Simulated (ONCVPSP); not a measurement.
# An ONCV potential for gallium, from input to tests

Task: generate the file, and judge it by its errors in other configurations, its logarithmic derivatives, its ghosts and its cutoff.

The numbers are computed with ONCVPSP 4.0.1.1 (patched build) (PBE, scalar-relativistic, spin-unpolarised reference atom).

## 1. The design

Typed settings, in words:

| Item | Value |
| --- | --- |
| element | gallium (Ga, Z = 31) |
| type | optimised norm-conserving Vanderbilt (ONCV) |
| frozen core | [Ar] |
| valence charge | 13 |
| reference configuration | 3d10 4s2 4p1 |
| partial waves | 4s: rc 1.50 bohr, ncon 3, nbas 7, qcut 5.5 1/bohr, 2 projectors, debl 3.6 Ha; 4p: rc 1.90 bohr, ncon 4, nbas 7, qcut 4.7 1/bohr, 3 projectors, debl 0.8 Ha; 3d: rc 0.90 bohr, ncon 4, nbas 8, qcut 20.2 1/bohr, 2 projectors, debl 0.7 Ha; f scattering state at 0.41 Ha: rc 1.60 bohr, ncon 4, nbas 9, qcut 6.6 1/bohr, 3 projectors, debl 3 Ha |
| local potential | polynomial inside 0.70 bohr (lpopt 5, dvloc0 3 Ha) |
| core correction | Teter function fitted to the true core (icmod 2), fcfact 0.45 |

The nodes and maxima of the atom's own shells, from an earlier all-electron run, set the scale for the radii.

All-electron outer shells of the reference configuration (PBE, scalar-relativistic, ld1.x):

| shell | level (eV) | outermost node (bohr) | outermost maximum (bohr) |
| --- | --- | --- | --- |
| 3s | -148.13 | 0.27 | 0.56 |
| 3p | -98.86 | 0.24 | 0.56 |
| 3d | -19.15 | – | 0.53 |
| 4s | -8.95 | 0.81 | 1.90 |
| 4p | -2.58 | 0.87 | 2.53 |

## 2. The generation run

Contents of Ga.dat:

```
# ATOM AND REFERENCE CONFIGURATION
# atsym  z   nc   nv     iexc    psfile
  Ga 31.00    5    3        4      upf
#
#   n    l    f
    1    0    2.00
    2    0    2.00
    2    1    6.00
    3    0    2.00
    3    1    6.00
    3    2   10.00
    4    0    2.00
    4    1    1.00
#
# PSEUDOPOTENTIAL AND OPTIMIZATION
# lmax
    3
#
#   l,   rc,      ep,       ncon, nbas, qcut
    0    1.50    0.00    3    7    5.50
    1    1.90    0.00    4    7    4.70
    2    0.90    0.00    4    8   20.20
    3    1.60    0.41    4    9    6.60
#
# LOCAL POTENTIAL
# lloc, lpopt,  rc(5),   dvloc0
    4    5    0.70    3.00
#
# VANDERBILT-KLEINMAN-BYLANDER PROJECTORs
# l, nproj, debl
    0    2    3.60
    1    3    0.80
    2    2    0.70
    3    3    3.00
#
# MODEL CORE CHARGE
# icmod, fcfact, rcfact
    2    0.45    1.15
#
# LOG DERIVATIVE ANALYSIS
# epsh1, epsh2, depsh
   -2.00    5.00    0.02
#
# OUTPUT GRID
# rlmax, drl
    6.00    0.01
#
# TEST CONFIGURATIONS
# ncnf
    4
# nvcnf
#   n    l    f
    3
    3    2   10.00
    4    0    2.00
    4    1    0.00
#
    3
    3    2   10.00
    4    0    1.00
    4    1    0.00
#
    3
    3    2   10.00
    4    0    0.00
    4    1    0.00
#
    3
    3    2    9.00
    4    0    2.00
    4    1    2.00
#
```

On the command line:

```
$ oncvpsp.x < Ga.dat > Ga.out
```

The output, Ga.out (without the consistency checks and plot data):

```text
ONCVPSP  (Optimized Norm-Conservinng Vanderbilt PSeudopotential)
scalar-relativistic version 4.0.1.1, modified

#   n    l    f        energy (Ha)
    1    0    2.00    -3.7594425E+02
    2    0    2.00    -4.6389588E+01
    2    1    6.00    -4.0381495E+01
    3    0    2.00    -5.4435284E+00
    3    1    6.00    -3.6330117E+00
    3    2   10.00    -7.0391502E-01
    4    0    2.00    -3.2885947E-01
    4    1    1.00    -9.4783800E-02

Reference configufation results
  iterations    31
  all-electron total energy (Ha)   -1.94393780D+03

Begin loop to  construct optimized pseudo wave functions
and semi-local pseudopoentials for all angular momenta

   Wellstate for l =  0  n =  6
     eigenvalue =   3.2711
     asymptotic potential =   3.7711
     half-point radius =  3.1180

Calculating optimized projector #   1

 for l=   0

    Fraction of norm inside rc  0.162081
    Optimizing pswf for qcut=   5.51 a_B^-1,  ecut=  15.18 Ha
    Residual kinetic energy error=  5.16D-05 Ha

    Energy error per electron        Cutoff
         Ha          eV             Ha
         0.01000     0.27211        5.04
         0.00100     0.02721        7.52
         0.00010     0.00272        9.94
         0.00001     0.00027       64.65

Calculating optimized projector #   2

 for l=   0

    Fraction of norm inside rc  0.099254
    Optimizing pswf for qcut=   5.51 a_B^-1,  ecut=  15.18 Ha
    Residual kinetic energy error=  1.14D-03 Ha

    Energy error per electron        Cutoff
         Ha          eV             Ha
         0.01000     0.27211       11.15
         0.00100     0.02721       15.51
         0.00010     0.00272       46.10
         0.00001     0.00027       97.28

   Wellstate for l =  1  n =  5
     eigenvalue =   0.7052
     asymptotic potential =   1.2052
     half-point radius =  4.6165

   Wellstate for l =  1  n =  6
     eigenvalue =   1.5052
     asymptotic potential =   2.0052
     half-point radius =  4.9485

Calculating optimized projector #   1

 for l=   1

    Fraction of norm inside rc  0.133618
    Optimizing pswf for qcut=   4.69 a_B^-1,  ecut=  11.02 Ha
    Residual kinetic energy error=  6.94D-06 Ha

    Energy error per electron        Cutoff
         Ha          eV             Ha
         0.01000     0.27211        1.43
         0.00100     0.02721        5.41
         0.00010     0.00272        8.50
         0.00001     0.00027       10.99

Calculating optimized projector #   2

 for l=   1

    Fraction of norm inside rc  0.181931
    Optimizing pswf for qcut=   4.69 a_B^-1,  ecut=  11.02 Ha
    Residual kinetic energy error=  7.87D-04 Ha

    Energy error per electron        Cutoff
         Ha          eV             Ha
         0.01000     0.27211        2.69
         0.00100     0.02721        7.87
         0.00010     0.00272       48.05
         0.00001     0.00027       57.58

Calculating optimized projector #   3

 for l=   1

    Fraction of norm inside rc  0.125006
    Optimizing pswf for qcut=   4.69 a_B^-1,  ecut=  11.02 Ha
    Residual kinetic energy error=  7.69D-04 Ha

    Energy error per electron        Cutoff
         Ha          eV             Ha
         0.01000     0.27211        4.20
         0.00100     0.02721        9.05
         0.00010     0.00272       66.68
         0.00001     0.00027       78.26

WARNING wellstate: negative energy specified for n= 4 l=  2
WARNING scattering state with energy  0.25000000
WARNING will be used for the first projector

   Wellstate for l =  2  n =  4
     eigenvalue =   0.2500
     asymptotic potential =   0.7500
     half-point radius =  6.8749

Calculating optimized projector #   1

 for l=   2

    Fraction of norm inside rc  0.676508
    Optimizing pswf for qcut=  20.18 a_B^-1,  ecut= 203.56 Ha
    Residual kinetic energy error=  4.96D-08 Ha

    Energy error per electron        Cutoff
         Ha          eV             Ha
         0.01000     0.27211      116.50
         0.00100     0.02721      139.47
         0.00010     0.00272      159.06
         0.00001     0.00027      174.57

Calculating optimized projector #   2

 for l=   2

    Fraction of norm inside rc  0.019076
    Optimizing pswf for qcut=  20.18 a_B^-1,  ecut= 203.56 Ha
    Residual kinetic energy error=  1.78D-09 Ha

    Energy error per electron        Cutoff
         Ha          eV             Ha
         0.01000     0.27211       75.31
         0.00100     0.02721      107.03
         0.00010     0.00272      132.84
         0.00001     0.00027      154.23

   Wellstate for l =  3  n =  4
     eigenvalue =   0.4100
     asymptotic potential =   0.9100
     half-point radius =  7.5314

   Wellstate for l =  3  n =  5
     eigenvalue =   3.4100
     asymptotic potential =   3.9100
     half-point radius =  2.9122

   Wellstate for l =  3  n =  6
     eigenvalue =   6.4100
     asymptotic potential =   6.9100
     half-point radius =  2.7641

Calculating optimized projector #   1

 for l=   3

    Fraction of norm inside rc  0.001494
    Optimizing pswf for qcut=   6.59 a_B^-1,  ecut=  21.73 Ha
    Residual kinetic energy error=  9.12D-07 Ha

    Energy error per electron        Cutoff
         Ha          eV             Ha
         0.01000     0.27211        1.26
         0.00100     0.02721        3.06
         0.00010     0.00272        8.57
         0.00001     0.00027       15.47

Calculating optimized projector #   2

 for l=   3

    Fraction of norm inside rc  0.250353
    Optimizing pswf for qcut=   6.59 a_B^-1,  ecut=  21.73 Ha
    Residual kinetic energy error=  3.78D-03 Ha

    Energy error per electron        Cutoff
         Ha          eV             Ha
         0.01000     0.27211       18.87
         0.00100     0.02721       25.75
         0.00010     0.00272       71.64
         0.00001     0.00027      153.05

Calculating optimized projector #   3

 for l=   3

    Fraction of norm inside rc  0.174964
    Optimizing pswf for qcut=   6.59 a_B^-1,  ecut=  21.73 Ha
    Residual kinetic energy error=  4.28D-02 Ha

    Energy error per electron        Cutoff
         Ha          eV             Ha
         0.01000     0.27211       26.72
         0.00100     0.02721       46.56
         0.00010     0.00272      174.17
         0.00001     0.00027      206.99

Construct Vanderbilt / Kleinmman-Bylander projectors

B matrix Hermiticity error, ll=   0
   1   2   -2.0023E-04

  Orthonormal projector coefficients  1.5982E+01  5.7351E+00

B matrix Hermiticity error, ll=   1
   1   2    2.4184E-05
   1   3   -4.7487E-05
   2   3    3.2642E-05

  Orthonormal projector coefficients -3.2638E+01  7.1138E+00  9.3954E-01

B matrix Hermiticity error, ll=   2
   1   2    7.0404E-05

  Orthonormal projector coefficients -2.1010E+01 -5.1901E+00

B matrix Hermiticity error, ll=   3
   1   2    9.5963E-06
   1   3   -1.5942E-05
   2   3    1.9801E-04

  Orthonormal projector coefficients  1.0602E+01 -7.7027E+00 -3.3788E+00

Model core correction analysis
  based on d2Exc/dn_idn_j

d2excae - all-electron derivatives

   -3.047205D-02   -5.957693D-03   -2.348697D-03
   -5.956985D-03   -3.252014D-02   -2.437352D-02
   -2.348232D-03   -2.437046D-02   -2.832252D-02

d2excps - pseudofunction derivatives with no core correction

   -4.932794D-02   -6.305382D-03   -2.335600D-03
   -6.304397D-03   -3.369300D-02   -2.484486D-02
   -2.335112D-03   -2.484240D-02   -2.851854D-02

rms 2nd derivative error    6.303837E-03

amplitude prefactor, scale prefactor
    2.6134    1.5416

d2excps - pseudofunction derivatives with core correction

   -3.787382D-02   -5.789752D-03   -2.207412D-03
   -5.789125D-03   -3.274716D-02   -2.449633D-02
   -2.206947D-03   -2.449338D-02   -2.838256D-02

rms 2nd derivative error    2.471343E-03

Pseudoatom total energy  -77.579688

Diagnostic tests using Vanderbilt-Kleinman-Bylander pseudopotentials
  1 or more projectors used as specified by nproj input data

   l    rcore       rmatch      e in        delta e   norm test  slope test

   0   1.5050309   1.5507269  -0.3288595  -0.0000326   0.9999828   1.0002306
run_diag: lschvkbbe ERROR   2   1   0  60  3.27114053E+00  2.89402648E+00
   0   1.5050309   1.5507269   3.2711405  -0.3771141   0.1439400   0.2306256

   1   1.9004948   1.9581979  -0.0947838   0.0000009   1.0000164   1.0000124
   1   1.9004948   1.9581979   0.7052162   0.0000052   1.0001111   1.0001111
   1   1.9004948   1.9581979   1.5052162   0.0000043   1.0001575   1.0001575

   2   0.9051427   0.9326248  -0.7039150  -0.0000204   1.0001978   1.0002096
   2   0.9051427   0.9326248   0.2500000  -0.0000238   1.0003593   1.0003593

   3   1.6073972   1.6562013   0.4100000   0.0000235   1.0000523   1.0000523
   3   1.6073972   1.6562013   3.4100000   0.0000569   1.0001376   1.0001376
   3   1.6073972   1.6562013   6.4100000   0.0000210   1.0002394   1.0002394

 Testing for bound ghosts
   n   l    E NL Schr. Eq   E Basis Diag.   E Cutoff

       0                       -3.732215     81.89  WARNING - GHOST(-)
   1   0       -0.328892       -0.298238     81.89

       1                       -2.919057     83.08  WARNING - GHOST(-)
   2   1       -0.094783       -0.061159     83.08

   3   2       -0.703935       -0.691019    420.32

 Testing for highly-localized positive-energy ghosts
       l    <radius>/rc     E Basis Diag.   E Cutoff

       0        0.995960       17.448542     81.89  WARNING - GHOST(+)

       1        0.316247        4.967960     83.08  WARNING - GHOST(+)

       1        0.981561       24.248527     83.08  WARNING - GHOST(+)

Test configuration 0

   n   l     f        eae           eps        diff
   1   0  2.0000 -375.94425129
   2   0  2.0000  -46.38958798
   2   1  6.0000  -40.38149478
   3   0  2.0000   -5.44352838
   3   1  6.0000   -3.63301169
   3   2 10.0000   -0.70391502   -0.70393544   -2.04D-05
   4   0  2.0000   -0.32885947   -0.32889208   -3.26D-05
   4   1  1.0000   -0.09478380   -0.09478291    8.93D-07

    Total energies and differences
      AE_ref= -1.94393780D+03  AE_tst= -1.94393780D+03  dif=  0.00D+00
      PS_ref= -7.75796878D+01  PS_tst= -7.75796878D+01  dif=  2.56D-13
      PSP excitation error= -2.56D-13

Test configuration 1

   n   l     f        eae           eps        diff
   1   0  2.0000 -376.25088414
   2   0  2.0000  -46.69347132
   2   1  6.0000  -40.68571976
   3   0  2.0000   -5.74784119
   3   1  6.0000   -3.93746457
   3   2 10.0000   -1.00775638   -1.00633659    1.42D-03
   4   0  2.0000   -0.60019325   -0.60031726   -1.24D-04

    Total energies and differences
      AE_ref= -1.94393780D+03  AE_tst= -1.94372876D+03  dif=  2.09D-01
      PS_ref= -7.75796878D+01  PS_tst= -7.73706138D+01  dif=  2.09D-01
      PSP excitation error= -3.68D-05

Test configuration 2

   n   l     f        eae           eps        diff
   1   0  2.0000 -376.70002363
   2   0  2.0000  -47.13262576
   2   1  6.0000  -41.12570041
   3   0  2.0000   -6.19075951
   3   1  6.0000   -4.38038008
   3   2 10.0000   -1.44638641   -1.44148137    4.91D-03
   4   0  1.0000   -0.95804225   -0.95867503   -6.33D-04

    Total energies and differences
      AE_ref= -1.94393780D+03  AE_tst= -1.94295231D+03  dif=  9.85D-01
      PS_ref= -7.75796878D+01  PS_tst= -7.65937071D+01  dif=  9.86D-01
      PSP excitation error= -4.90D-04

Test configuration 3

psatom: WARNING lschvkbb convergence error n,l,iter=   2   1   4
ea(ii),et,emin,emax -1.031018E-01 -1.134120E-01 -1.134120E-01 -1.134120E-01
run_config: WARNING for fully non-local PS atom, stg. 1
 WARNING no output for configuration 4

Test configuration 4

psatom: WARNING lschvkbb convergence error n,l,iter=   1   0  38
ea(ii),et,emin,emax -3.908290E-01 -3.936609E-01 -3.936609E-01 -3.936609E-01
run_config: WARNING for fully non-local PS atom, stg. 1
 WARNING no output for configuration 5
```

It took 8 s on 1 thread of Neoverse-N1, shared host.

The projector energies used in the d channel were -0.704, 0.250 Ha; the program set a typed value aside.

All-electron and pseudo partial waves u(r) = r·R(r), from the program's wave files:

| r (bohr) | 4p AE | 4p PS |
| --- | --- | --- |
| 0.095 | 0.1184 | 0.0015 |
| 0.190 | 0.0620 | 0.0062 |
| 0.285 | -0.0719 | 0.0140 |
| 0.380 | -0.1696 | 0.0254 |
| 0.475 | -0.2059 | 0.0403 |
| 0.570 | -0.1919 | 0.0592 |
| 0.665 | -0.1455 | 0.0820 |
| 0.760 | -0.0815 | 0.1087 |
| 0.855 | -0.0104 | 0.1391 |
| 0.950 | 0.0616 | 0.1728 |
| 1.045 | 0.1308 | 0.2090 |
| 1.140 | 0.1951 | 0.2469 |
| 1.235 | 0.2537 | 0.2856 |
| 1.330 | 0.3061 | 0.3240 |
| 1.425 | 0.3524 | 0.3613 |
| 1.520 | 0.3928 | 0.3966 |
| 1.615 | 0.4278 | 0.4290 |
| 1.710 | 0.4578 | 0.4580 |
| 1.805 | 0.4830 | 0.4830 |
| 1.900 | 0.5040 | 0.5040 |
| 1.995 | 0.5211 | 0.5211 |
| 2.090 | 0.5346 | 0.5346 |
| 2.185 | 0.5449 | 0.5449 |
| 2.280 | 0.5524 | 0.5524 |
| 2.375 | 0.5572 | 0.5572 |
| 2.470 | 0.5597 | 0.5597 |

Densities times 4π (e/bohr³); a dash where the program caps the true core:

```csv
r (bohr),pseudo valence,true core,model core
0.095,2.106,–,39.44
0.285,55.43,214.6,33.7
0.475,59.06,60.48,24.5
0.665,25.88,29.05,14.98
0.855,11.39,10.2,7.564
1.045,5.358,3.19,3.053
1.235,2.734,0.9609,0.9291
1.425,1.553,0.2873,0.1889
1.615,0.9776,0.08641,0.01821
1.805,0.6594,0.02616,1.261e-05
1.995,0.4651,0.008016,0.0008439
2.185,0.3367,0.002484,0.0003642
2.375,0.2475,0.000777,7.636e-06
```

## 3. The configuration tests of the same run

2 tests gave no usable energy difference (3d10 4s0 4p0; 3d9 4s2 4p2).

Energies count from the reference configuration 3d10 4s2 4p1; the error is all-electron less pseudo.

```csv
valence configuration,charge,ΔE all-electron (eV),error AE − PS (meV)
3d10 4s2 4p0,+1,5.688,-1.0
3d10 4s1 4p0,+2,26.817,-13
```

## 4. Scattering by logarithmic derivatives

Taken from the files of the generation run. The phase is arctan(r·R′/R) of the radial function R, unwrapped, with energies in Ha. A pole is an energy at which the radial function vanishes at the test radius. The pseudo phase is shifted by a multiple of π to meet the all-electron one at the reference energy. Levels narrower than the energy grid can be missing from the poles. The last column is the largest difference on the grid between −0.5 and +0.5 Ha.

| channel | radius (bohr) | reference (Ha) | poles AE | poles PS | window around the reference with phases within 0.05 rad (Ha) | largest difference near zero (rad) |
| --- | --- | --- | --- | --- | --- | --- |
| s | 1.52 | -0.33 | 4.39 | 4.39 | the whole range | 0.000 |
| p | 1.92 | -0.09 | 2.40 | 2.40, 4.92 | below 4.9 | 0.000 |
| d | 0.92 | -0.70 | 1.79 | 1.79 | the whole range | 0.000 |
| f | 1.63 | 0.41 | none | none | the whole range | 0.000 |

Phases (rad) along the scan:

```
E (Ha)    s AE    s PS    d AE    d PS
 -1.98   0.978   0.986  -0.362  -0.362
 -1.62   0.862   0.867  -0.623  -0.623
 -1.26   0.692   0.695  -0.843  -0.843
 -0.90   0.436   0.437  -1.016  -1.016
 -0.54   0.072   0.072  -1.149  -1.149
 -0.18  -0.345  -0.346  -1.254  -1.254
  0.18  -0.699  -0.699  -1.337  -1.337
  0.54  -0.945  -0.945  -1.405  -1.405
  0.90  -1.109  -1.108  -1.461  -1.461
  1.26  -1.221  -1.221  -1.510  -1.510
  1.62  -1.302  -1.301  -1.553  -1.553
  1.98  -1.362  -1.362  -1.591  -1.591
  2.34  -1.410  -1.410  -1.627  -1.627
  2.70  -1.448  -1.448  -1.660  -1.660
  3.06  -1.481  -1.481  -1.693  -1.693
  3.42  -1.509  -1.509  -1.725  -1.725
  3.78  -1.533  -1.533  -1.757  -1.757
  4.14  -1.556  -1.556  -1.790  -1.790
  4.50  -1.577  -1.577  -1.824  -1.824
  4.86  -1.597  -1.597  -1.861  -1.861
```

## 5. Convergence and ghost test

From the same output: the cutoffs (Ha) at which the residual kinetic energy of the hardest occupied pseudo-wave falls to 1 and 0.1 mHa per electron are 139 Ha and 159 Ha.

The program's own ghost test: GHOST(-) flagged for s at -101.6 eV, p at -79.4 eV; GHOST(+) flagged for s at 474.8 eV, p at 135.2 eV, p at 659.8 eV.

Cutoff (Ha) at which the first wave of each channel reaches a given error (Ha per electron):

```
  error     s     p      d     f
1.0e-02   5.0   1.4  116.5   1.3
3.2e-03   6.4   2.0  128.9   1.9
1.0e-03   7.5   5.4  139.5   3.1
3.2e-04   8.7   7.1  149.9   5.2
1.0e-04   9.9   8.5  159.1   8.6
3.2e-05  36.9   9.6  167.2  12.1
1.0e-05  64.7  11.0  174.6  15.5
```

## 6. Outcome

| quantity | value |
| --- | --- |
| cutoffs for 1 and 0.1 mHa per electron, occupied waves | 139 Ha and 159 Ha |
| bound ghosts | s at -101.56 eV, p at -79.43 eV |
| GHOST(+) flags | s at 475 eV, p at 135 eV, p at 660 eV |
| largest test error (AE − PS) | -13 meV, for 3d10 4s1 4p0 (2 tests unsolved) |
| largest phase difference near zero energy, channels read | 0.000 rad |
| rms error of d²Exc/dn², without and with the model core | 6.30 and 2.47 mHa |
| projector energies reset by the program | d: -0.704, 0.250 Ha |

**Reading.** A bound ghost (s, p) makes it unfit for use: electrons can fall into a state that the atom doesn't have. By total energies transferability is good where solved: the largest error is 13 meV on 26.8 eV, for 3d10 4s1 4p0. Atomic tests can pass in spite of a ghost, since they solve only for the levels asked. Of the tests 2 gave no usable energy difference, which is a warning in itself. The potential is very hard: the looser tolerance needs 139 Ha. At the looser tolerance the 3d wave is the slowest; 4s needs 8 Ha. Near zero energy the phases of the channels with partial waves agree within 0.001 rad. The program also flags highly localised states, GHOST(+) (s, p). All of this concerns the isolated atom, not yet a solid.
